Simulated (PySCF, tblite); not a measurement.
# C2H8O3SSe2Si, a complex of two parts as drawn: infrared bands, interaction energy, NMR shifts and electronic excitations, part 2 of 4

tblite 0.8.0 and PySCF 2.14.0. Atoms count from 0, parts from 1. Earlier steps stand in the parts before.

## 4. Interaction energy: PBE0-D3(BJ)/def2-SVP

What the job is given:

```
{"job": {"kind": "inter", "xc": "PBE0", "basis": "def2-SVP", "disp": "d3bj", "pairs": false}, "charge": 0, "multiplicity": 1, "parts": [{"atoms": "0-12", "charge": 0, "multiplicity": 1}, {"atoms": "13-16", "charge": 0, "multiplicity": 1}]}
C      0.319176    -0.787348     1.867715
C      0.069971    -0.365461     0.436202
Se    -1.254089    -1.535232    -0.437719
Si    -2.661654     0.262249    -1.382619
Se    -1.535770     1.596371    -2.725450
H      1.103206    -0.157149     2.291279
H      0.635098    -1.829201     1.922988
H     -0.586093    -0.654687     2.459177
H     -0.277231     0.666548     0.408873
H      0.968416    -0.453615    -0.171291
H     -2.127939    -1.557367     0.713571
H     -3.676023    -0.549824    -2.014113
H     -1.495687     2.630261    -1.722941
O     -3.039442    -0.482413     2.129860
S     -3.068161     0.966865     1.843213
O     -3.145297     0.926272    -0.044074
O     -1.771874     1.624409     2.041674
```

With the program's defaults for keys left out, this is: PBE0-D3(BJ)/def2-SVP interaction energy, counterpoise and uncorrected, gas phase.

What it wrote:

```text
part 1, own basis, geometry of the cluster
coarse grid: 51216 points
cycle   1  E = -5172.0246478882  dE = -1.424e+00  |g| = 3.182e-01  |ddm| = 3.629e+00
cycle   2  E = -5172.0277494659  dE = -3.102e-03  |g| = 3.220e-01  |ddm| = 1.025e+00
cycle   3  E = -5172.0557787758  dE = -2.803e-02  |g| = 5.284e-02  |ddm| = 5.201e-01
cycle   4  E = -5172.0563072231  dE = -5.284e-04  |g| = 1.497e-02  |ddm| = 8.178e-02
cycle   5  E = -5172.0563606098  dE = -5.339e-05  |g| = 6.160e-03  |ddm| = 2.702e-02
cycle   6  E = -5172.0563711652  dE = -1.056e-05  |g| = 1.292e-03  |ddm| = 9.844e-03
cycle   7  E = -5172.0563716297  dE = -4.645e-07  |g| = 2.694e-04  |ddm| = 2.245e-03
final grid: 103472 points
cycle   8  E = -5172.0563273418  dE = -5.093e-08  |g| = 2.909e-04  |ddm| = 1.912e-03
cycle   9  E = -5172.0563273346  dE =  7.142e-09  |g| = 3.347e-04  |ddm| = 8.904e-04
cycle  10  E = -5172.0563273669  dE = -3.228e-08  |g| = 3.050e-05  |ddm| = 4.593e-04
cycle  11  E = -5172.0563273672  dE = -2.647e-10  |g| = 6.340e-06  |ddm| = 4.567e-05
converged SCF energy = -5172.0563273672

part 2, own basis, geometry of the cluster
coarse grid: 4888 points
cycle   1  E = -622.3856047537  dE =  1.093e+00  |g| = 1.345e+00  |ddm| = 2.698e+00
cycle   2  E = -618.4586672861  dE =  3.927e+00  |g| = 3.751e+00  |ddm| = 4.714e+00
cycle   3  E = -622.2208179277  dE = -3.762e+00  |g| = 1.607e+00  |ddm| = 4.099e+00
cycle   4  E = -622.5065618674  dE = -2.857e-01  |g| = 1.112e+00  |ddm| = 2.095e+00
cycle   5  E = -622.8270008529  dE = -3.204e-01  |g| = 2.247e-01  |ddm| = 1.275e+00
cycle   6  E = -622.8408904132  dE = -1.389e-02  |g| = 5.388e-02  |ddm| = 2.294e-01
cycle   7  E = -622.8403515878  dE =  5.388e-04  |g| = 8.075e-02  |ddm| = 1.025e-01
cycle   8  E = -622.8417936257  dE = -1.442e-03  |g| = 1.225e-02  |ddm| = 6.855e-02
cycle   9  E = -622.8419066558  dE = -1.130e-04  |g| = 5.817e-03  |ddm| = 3.409e-02
cycle  10  E = -622.8419534966  dE = -4.684e-05  |g| = 6.630e-03  |ddm| = 3.383e-02
cycle  11  E = -622.8419765825  dE = -2.309e-05  |g| = 4.822e-03  |ddm| = 2.467e-02
cycle  12  E = -622.8419879577  dE = -1.138e-05  |g| = 7.197e-04  |ddm| = 1.740e-02
cycle  13  E = -622.8419892067  dE = -1.249e-06  |g| = 4.624e-04  |ddm| = 5.312e-03
final grid: 45376 points
cycle  14  E = -622.9247859546  dE = -1.356e-05  |g| = 5.183e-03  |ddm| = 1.904e-02
cycle  15  E = -622.9247753166  dE =  1.064e-05  |g| = 8.869e-03  |ddm| = 1.163e-02
cycle  16  E = -622.9247837151  dE = -8.399e-06  |g| = 5.958e-03  |ddm| = 1.172e-02
cycle  17  E = -622.9247921384  dE = -8.423e-06  |g| = 1.457e-03  |ddm| = 6.585e-03
cycle  18  E = -622.9247929330  dE = -7.946e-07  |g| = 3.834e-04  |ddm| = 1.906e-03
cycle  19  E = -622.9247932336  dE = -3.006e-07  |g| = 3.411e-04  |ddm| = 1.505e-03
cycle  20  E = -622.9247938801  dE = -6.465e-07  |g| = 3.345e-04  |ddm| = 3.506e-03
cycle  21  E = -622.9247960286  dE = -2.149e-06  |g| = 2.050e-04  |ddm| = 1.491e-02
cycle  22  E = -622.9247972673  dE = -1.239e-06  |g| = 2.151e-04  |ddm| = 1.615e-02
cycle  23  E = -622.9247974769  dE = -2.096e-07  |g| = 8.656e-05  |ddm| = 5.608e-03
cycle  24  E = -622.9247975333  dE = -5.644e-08  |g| = 4.438e-05  |ddm| = 3.701e-03
cycle  25  E = -622.9247975374  dE = -4.098e-09  |g| = 1.300e-05  |ddm| = 9.379e-04
cycle  26  E = -622.9247975376  dE = -1.562e-10  |g| = 3.797e-06  |ddm| = 2.188e-04
converged SCF energy = -622.9247975376

part 1, own basis, relaxed alone
coarse grid: 51216 points
cycle   1  E = -5172.1209456764  dE = -1.438e+00  |g| = 2.906e-01  |ddm| = 3.607e+00
cycle   2  E = -5172.1244640183  dE = -3.518e-03  |g| = 2.598e-01  |ddm| = 7.212e-01
cycle   3  E = -5172.1444945955  dE = -2.003e-02  |g| = 5.541e-02  |ddm| = 3.746e-01
cycle   4  E = -5172.1452358816  dE = -7.413e-04  |g| = 1.499e-02  |ddm| = 7.551e-02
cycle   5  E = -5172.1452951995  dE = -5.932e-05  |g| = 5.799e-03  |ddm| = 2.093e-02
cycle   6  E = -5172.1453028898  dE = -7.690e-06  |g| = 9.324e-04  |ddm| = 5.494e-03
final grid: 103472 points
cycle   7  E = -5172.1453335729  dE =  2.213e-08  |g| = 1.022e-03  |ddm| = 2.358e-03
cycle   8  E = -5172.1453334285  dE =  1.444e-07  |g| = 1.251e-03  |ddm| = 2.426e-03
cycle   9  E = -5172.1453338108  dE = -3.823e-07  |g| = 9.531e-05  |ddm| = 1.403e-03
cycle  10  E = -5172.1453338135  dE = -2.719e-09  |g| = 1.354e-05  |ddm| = 1.176e-04
cycle  11  E = -5172.1453338136  dE = -5.093e-11  |g| = 3.490e-06  |ddm| = 2.187e-05
converged SCF energy = -5172.1453338136

part 2, own basis, relaxed alone
coarse grid: 4888 points
cycle   1  E = -622.7415193949  dE =  1.628e+00  |g| = 1.168e+00  |ddm| = 2.911e+00
cycle   2  E = -622.3756173282  dE =  3.659e-01  |g| = 1.844e+00  |ddm| = 2.299e+00
cycle   3  E = -622.9988936594  dE = -6.233e-01  |g| = 2.964e-02  |ddm| = 1.458e+00
cycle   4  E = -622.9990467520  dE = -1.531e-04  |g| = 1.503e-02  |ddm| = 4.379e-02
cycle   5  E = -622.9990952671  dE = -4.852e-05  |g| = 1.632e-03  |ddm| = 1.621e-02
cycle   6  E = -622.9990953135  dE = -4.640e-08  |g| = 1.534e-03  |ddm| = 2.107e-03
final grid: 45376 points
cycle   7  E = -623.0822237263  dE = -9.533e-06  |g| = 6.401e-03  |ddm| = 1.766e-02
cycle   8  E = -623.0822151437  dE =  8.583e-06  |g| = 9.301e-03  |ddm| = 1.084e-02
cycle   9  E = -623.0822303249  dE = -1.518e-05  |g| = 2.175e-03  |ddm| = 7.632e-03
cycle  10  E = -623.0822312104  dE = -8.856e-07  |g| = 5.174e-04  |ddm| = 1.835e-03
cycle  11  E = -623.0822312620  dE = -5.159e-08  |g| = 4.053e-05  |ddm| = 4.492e-04
cycle  12  E = -623.0822312623  dE = -3.124e-10  |g| = 2.439e-06  |ddm| = 2.715e-05
converged SCF energy = -623.0822312623

cluster
final grid: 148840 points
cycle   1  E = -5795.2074120066  dE = -6.186e-01  |g| = 5.202e-01  |ddm| = 4.005e+00
cycle   2  E = -5795.1001324624  dE =  1.073e-01  |g| = 9.092e-01  |ddm| = 2.000e+00
cycle   3  E = -5795.2888487202  dE = -1.887e-01  |g| = 1.576e-01  |ddm| = 1.216e+00
cycle   4  E = -5795.2935507082  dE = -4.702e-03  |g| = 6.458e-02  |ddm| = 2.330e-01
cycle   5  E = -5795.2942878963  dE = -7.372e-04  |g| = 2.861e-02  |ddm| = 7.801e-02
cycle   6  E = -5795.2944600964  dE = -1.722e-04  |g| = 6.621e-03  |ddm| = 3.102e-02
cycle   7  E = -5795.2944664282  dE = -6.332e-06  |g| = 3.927e-03  |ddm| = 9.484e-03
cycle   8  E = -5795.2944695465  dE = -3.118e-06  |g| = 9.759e-04  |ddm| = 4.255e-03
cycle   9  E = -5795.2944697617  dE = -2.152e-07  |g| = 2.948e-04  |ddm| = 1.400e-03
cycle  10  E = -5795.2944697878  dE = -2.618e-08  |g| = 8.344e-05  |ddm| = 5.002e-04
cycle  11  E = -5795.2944697894  dE = -1.595e-09  |g| = 2.256e-05  |ddm| = 1.152e-04
cycle  12  E = -5795.2944697896  dE = -1.746e-10  |g| = 1.170e-05  |ddm| = 5.133e-05
converged SCF energy = -5795.2944697896

part 1 in the basis of the cluster
final grid: 148840 points
cycle   1  E = -5172.0584790307  dE = -2.171e-03  |g| = 5.902e-03  |ddm| = 3.306e-01
cycle   2  E = -5172.0585005314  dE = -2.150e-05  |g| = 3.310e-03  |ddm| = 3.622e-02
cycle   3  E = -5172.0585043271  dE = -3.796e-06  |g| = 1.758e-03  |ddm| = 1.016e-02
cycle   4  E = -5172.0585054804  dE = -1.153e-06  |g| = 4.627e-04  |ddm| = 4.115e-03
cycle   5  E = -5172.0585055295  dE = -4.907e-08  |g| = 9.018e-05  |ddm| = 1.025e-03
cycle   6  E = -5172.0585055328  dE = -3.249e-09  |g| = 4.068e-05  |ddm| = 3.087e-04
cycle   7  E = -5172.0585055334  dE = -5.930e-10  |g| = 1.826e-05  |ddm| = 1.155e-04
converged SCF energy = -5172.0585055334

part 2 in the basis of the cluster
final grid: 148840 points
cycle   1  E = -622.9337314860  dE = -8.938e-03  |g| = 2.185e-02  |ddm| = 5.681e-01
cycle   2  E = -622.9333957287  dE =  3.358e-04  |g| = 4.414e-02  |ddm| = 6.526e-02
cycle   3  E = -622.9337164056  dE = -3.207e-04  |g| = 2.466e-02  |ddm| = 6.049e-02
cycle   4  E = -622.9338590941  dE = -1.427e-04  |g| = 7.046e-03  |ddm| = 2.635e-02
cycle   5  E = -622.9338685746  dE = -9.480e-06  |g| = 1.890e-03  |ddm| = 5.992e-03
cycle   6  E = -622.9338690289  dE = -4.543e-07  |g| = 1.777e-03  |ddm| = 2.906e-03
cycle   7  E = -622.9338697414  dE = -7.125e-07  |g| = 5.088e-04  |ddm| = 1.352e-03
cycle   8  E = -622.9338700530  dE = -3.116e-07  |g| = 3.279e-04  |ddm| = 2.272e-03
cycle   9  E = -622.9338704581  dE = -4.051e-07  |g| = 1.471e-04  |ddm| = 3.950e-03
cycle  10  E = -622.9338707328  dE = -2.746e-07  |g| = 1.498e-04  |ddm| = 3.514e-03
cycle  11  E = -622.9338709803  dE = -2.475e-07  |g| = 1.094e-04  |ddm| = 3.615e-03
cycle  12  E = -622.9338713353  dE = -3.550e-07  |g| = 1.019e-04  |ddm| = 7.288e-03
cycle  13  E = -622.9338715360  dE = -2.008e-07  |g| = 2.768e-05  |ddm| = 8.963e-03
cycle  14  E = -622.9338715411  dE = -5.094e-09  |g| = 1.779e-05  |ddm| = 1.335e-03
cycle  15  E = -622.9338715413  dE = -1.447e-10  |g| = 9.762e-06  |ddm| = 6.152e-04
converged SCF energy = -622.9338715413

Interaction energy (kcal/mol)
  counterpoise     -194.212
  uncorrected      -201.287
  dispersion part    -4.646
  deformation       154.751
  binding           -39.461

Decomposition of the uncorrected value (kcal/mol)
  electrostatic    -238.847
  Pauli             485.032
  orbital          -442.827
  dispersion         -4.646

Charge of each part in the cluster: 0.537 -0.537
```

It took 1.7 min on 1 thread of Intel Xeon 6975P-C, shared host; peak memory 0.62 GiB.

Contacts at this geometry (a selection, picked against the atoms' radii; other short pairs can be missing):

```
    atoms  distance (Å)  kind (by distance and angle)  angle (°)
Si3···O15          1.57              bonding distance          –
H10···O13          2.00                 hydrogen bond        146
 H8···O16          2.41            weak hydrogen bond        124
 H7···O13          2.48            weak hydrogen bond        139
```

The decomposition goes in steps from the parts' own densities: electrostatics between them unchanged, then the rise on making their orbitals orthogonal (called Pauli here; it holds the exchange-correlation between the parts too, so it can be small or negative at long range), then orbital relaxation, then the dispersion term. Charges of the parts share the cluster's density out in proportion to the parts' own densities.

The SCF energies in the log hold no dispersion term; the tabulated energies do.

The parts:

```
part             SMILES  deformation (kcal/mol)  HOMO alone (eV)  charge in the cluster (e)
   1  CC[Se][SiH2][SeH]                   55.95            -6.69                      0.537
   2          O=S(=O)=O                   98.80            -9.77                     -0.537
```

1.49 electrons are displaced on forming the cluster; the change lies nearest to O15 29 %; S14 13 %; Si3 11 %; O13, O16 about 11 % each.

At this geometry Si3 and O15 of different parts are bonded (1.57 Å), so this energy is mostly that of cutting a chemical bond between strained fragments, not an intermolecular interaction.

## 5. NMR shieldings: PBE0/pcSseg-1

Settings changed since step 4:

```diff
@@ -1,2 +1,2 @@
-{"job": {"kind": "inter", "xc": "PBE0", "basis": "def2-SVP", "disp": "d3bj", "pairs": false}, "charge": 0, "multiplicity": 1, "parts": [{"atoms": "0-12", "charge": 0, "multiplicity": 1}, {"atoms": "13-16", "charge": 0, "multiplicity": 1}]}
+{"job": {"kind": "nmr", "xc": "PBE0", "basis": "pcSseg-1"}, "charge": 0, "multiplicity": 1, "parts": [{"atoms": "0-12", "charge": 0, "multiplicity": 1}, {"atoms": "13-16", "charge": 0, "multiplicity": 1}]}
 C      0.319176    -0.787348     1.867715
```

With the program's defaults for keys left out, this is: GIAO PBE0/pcSseg-1 NMR shielding, non-relativistic, gas phase.

What it wrote:

```text
coarse grid: 73072 points
cycle   1  E = -5795.4284719298  dE = -3.929e-01  |g| = 1.614e+00  |ddm| = 4.307e+00
cycle   2  E = -5794.6132025877  dE =  8.153e-01  |g| = 2.472e+00  |ddm| = 3.089e+00
cycle   3  E = -5795.7422105084  dE = -1.129e+00  |g| = 3.763e-01  |ddm| = 2.457e+00
cycle   4  E = -5795.7639699478  dE = -2.176e-02  |g| = 1.734e-01  |ddm| = 3.998e-01
cycle   5  E = -5795.7679494588  dE = -3.980e-03  |g| = 9.173e-02  |ddm| = 1.872e-01
cycle   6  E = -5795.7694545539  dE = -1.505e-03  |g| = 1.243e-02  |ddm| = 6.973e-02
cycle   7  E = -5795.7694745861  dE = -2.003e-05  |g| = 8.152e-03  |ddm| = 1.605e-02
cycle   8  E = -5795.7694863356  dE = -1.175e-05  |g| = 2.060e-03  |ddm| = 6.932e-03
cycle   9  E = -5795.7694871714  dE = -8.358e-07  |g| = 4.212e-04  |ddm| = 1.886e-03
final grid: 148840 points
cycle  10  E = -5795.7695384533  dE = -9.753e-08  |g| = 6.632e-04  |ddm| = 2.383e-03
cycle  11  E = -5795.7695382167  dE =  2.366e-07  |g| = 1.300e-03  |ddm| = 1.503e-03
cycle  12  E = -5795.7695385340  dE = -3.173e-07  |g| = 1.921e-04  |ddm| = 1.019e-03
cycle  13  E = -5795.7695385412  dE = -7.125e-09  |g| = 2.512e-05  |ddm| = 1.635e-04
cycle  14  E = -5795.7695385413  dE = -8.095e-11  |g| = 1.305e-05  |ddm| = 2.822e-05
converged SCF energy = -5795.7695385413

GIAO shielding tensors (ppm)
atom      isotropic    diamagn.    paramagn.     s11        s22        s33       span
  0 C      168.070     249.548     -81.479    155.687    164.482    184.040     28.353
  1 C      149.673     254.194    -104.521    122.149    149.251    177.618     55.469
  2 Se    1751.610    3006.578   -1254.968   1573.609   1805.390   1875.831    302.222
  3 Si     358.321     879.341    -521.020    327.397    336.708    410.858     83.461
  4 Se    2076.948    3003.147    -926.199   1784.225   2088.632   2357.987    573.762
  5 H       29.907      30.643      -0.737     24.904     26.178     38.638     13.734
  6 H       30.351      31.195      -0.844     25.284     28.565     37.204     11.921
  7 H       27.983      32.036      -4.052     22.334     28.569     33.047     10.713
  8 H       27.359      36.640      -9.281     23.042     26.773     32.261      9.219
  9 H       28.816      34.624      -5.809     23.396     27.087     35.965     12.569
 10 H       24.160      33.308      -9.148     14.420     17.144     40.916     26.496
 11 H       25.172      27.186      -2.013     20.789     23.329     31.399     10.610
 12 H       29.962      31.343      -1.381     20.077     25.720     44.090     24.013
 13 O      -52.095     403.835    -455.930   -239.210    -36.795    119.721    358.932
 14 S     -178.281    1052.460   -1230.741   -500.011    -64.563     29.730    529.741
 15 O       96.011     404.229    -308.217     14.612     78.125    195.296    180.684
 16 O      -79.933     403.374    -483.306   -302.769    -56.507    119.478    422.247

== part 1 alone, relaxed ==
coarse grid: 51216 points
cycle   1  E = -5172.3091539127  dE = -1.647e+00  |g| = 9.479e-01  |ddm| = 3.488e+00
cycle   2  E = -5172.3201305002  dE = -1.098e-02  |g| = 5.438e-01  |ddm| = 5.788e-01
cycle   3  E = -5172.3451241702  dE = -2.499e-02  |g| = 1.421e-01  |ddm| = 3.974e-01
cycle   4  E = -5172.3490984927  dE = -3.974e-03  |g| = 4.721e-02  |ddm| = 1.624e-01
cycle   5  E = -5172.3496942885  dE = -5.958e-04  |g| = 7.347e-03  |ddm| = 4.642e-02
cycle   6  E = -5172.3497066629  dE = -1.237e-05  |g| = 1.312e-03  |ddm| = 6.991e-03
cycle   7  E = -5172.3497070118  dE = -3.489e-07  |g| = 3.413e-04  |ddm| = 1.571e-03
final grid: 103472 points
cycle   8  E = -5172.3497539810  dE = -3.341e-08  |g| = 3.437e-04  |ddm| = 1.310e-03
cycle   9  E = -5172.3497539755  dE =  5.442e-09  |g| = 3.843e-04  |ddm| = 7.495e-04
cycle  10  E = -5172.3497540081  dE = -3.254e-08  |g| = 4.775e-05  |ddm| = 3.775e-04
cycle  11  E = -5172.3497540087  dE = -5.848e-10  |g| = 6.608e-06  |ddm| = 4.753e-05
converged SCF energy = -5172.3497540087

GIAO shielding tensors (ppm)
atom      isotropic    diamagn.    paramagn.     s11        s22        s33       span
  0 C      165.645     248.434     -82.790    147.557    162.708    186.669     39.112
  1 C      162.342     247.464     -85.122    142.807    163.892    180.327     37.520
  2 Se    1969.634    3000.906   -1031.273   1636.922   1784.654   2487.325    850.403
  3 Si     381.404     878.206    -496.801    326.899    364.939    452.374    125.475
  4 Se    2305.069    3001.467    -696.398   1979.280   2153.286   2782.641    803.362
  5 H       30.133      28.693       1.441     25.173     26.280     38.947     13.774
  6 H       30.264      29.823       0.440     25.758     28.528     36.505     10.747
  7 H       30.011      30.994      -0.982     24.478     31.384     34.173      9.695
  8 H       28.932      31.068      -2.136     23.034     28.567     35.196     12.162
  9 H       29.436      29.775      -0.339     22.487     27.659     38.161     15.675
 10 H       25.996      28.534      -2.538     20.824     24.643     32.520     11.696
 11 H       26.418      27.551      -1.134     21.238     24.714     33.302     12.063
 12 H       31.302      29.229       2.072     20.701     24.668     48.536     27.834

== part 2 alone, relaxed ==
coarse grid: 4888 points
cycle   1  E = -623.0569321656  dE =  1.637e+00  |g| = 1.161e+00  |ddm| = 2.542e+00
cycle   2  E = -622.7054052650  dE =  3.515e-01  |g| = 1.857e+00  |ddm| = 1.877e+00
cycle   3  E = -623.2956705100  dE = -5.903e-01  |g| = 2.720e-02  |ddm| = 1.197e+00
cycle   4  E = -623.2957728707  dE = -1.024e-04  |g| = 1.505e-02  |ddm| = 3.290e-02
cycle   5  E = -623.2958162677  dE = -4.340e-05  |g| = 1.871e-03  |ddm| = 1.361e-02
cycle   6  E = -623.2958162632  dE =  4.523e-09  |g| = 1.866e-03  |ddm| = 1.975e-03
final grid: 45376 points
cycle   7  E = -623.3530080337  dE = -8.762e-06  |g| = 8.060e-03  |ddm| = 1.178e-02
cycle   8  E = -623.3529937647  dE =  1.427e-05  |g| = 1.198e-02  |ddm| = 1.001e-02
cycle   9  E = -623.3530170464  dE = -2.328e-05  |g| = 2.598e-03  |ddm| = 7.329e-03
cycle  10  E = -623.3530181974  dE = -1.151e-06  |g| = 6.406e-04  |ddm| = 1.660e-03
cycle  11  E = -623.3530182693  dE = -7.193e-08  |g| = 3.562e-05  |ddm| = 4.338e-04
cycle  12  E = -623.3530182695  dE = -2.254e-10  |g| = 5.895e-06  |ddm| = 2.152e-05
converged SCF energy = -623.3530182695

GIAO shielding tensors (ppm)
atom      isotropic    diamagn.    paramagn.     s11        s22        s33       span
  0 O       42.027     396.570    -354.544    -45.360     56.992    114.447    159.806
  1 S      105.786    1057.641    -951.855     86.546    115.299    115.512     28.966
  2 O       41.961     396.570    -354.609    -45.307     56.939    114.251    159.558
  3 O       41.959     396.569    -354.610    -45.291     56.964    114.206    159.497
```

Run time: 1.7 min. Hardware: 1 thread of Intel Xeon 6975P-C, shared host; peak memory 1.3 GiB.

No reference compound was run at this level, so shieldings alone are listed. Each atom is listed at this fixed geometry, with no averaging over motion; a spectrum would average atoms that exchange fast.

```
atoms  σ (ppm)
   C1    149.7
   C0    168.1
  H10    24.16
  H11    25.17
   H8    27.36
   H7    27.98
   H9    28.82
   H5    29.91
  H12    29.96
   H6    30.35
  Se2     1752
  Se4     2077
  Si3    358.3
  O16    -79.9
  O13    -52.1
  O15     96.0
  S14     -178
```

Charges from the same density, by scheme (e):

```
atoms  Mulliken    IAO  Hirshfeld  ESP fit
   C0     -0.27  -0.42      -0.12    -0.40
   C1     -0.32  -0.34      -0.06     0.06
  Se2     -0.20   0.23       0.22    -0.04
  Si3      1.00   0.92       0.34     0.60
  Se4     -0.39  -0.20      -0.04    -0.25
  O13     -0.62  -0.87      -0.33    -0.43
  S14      1.01   1.50       0.40     0.50
  O15     -0.76  -0.88      -0.35    -0.57
  O16     -0.58  -0.85      -0.33    -0.40
```

Mayer bond orders: C0–C1 1.04, C1–Se2 0.97, Se2–Si3 0.54, Si3–Se4 1.02, O13–S14 1.58, S14–O15 0.38, S14–O16 1.69, Si3–O15 1.28.

[end of part 2 of 4]
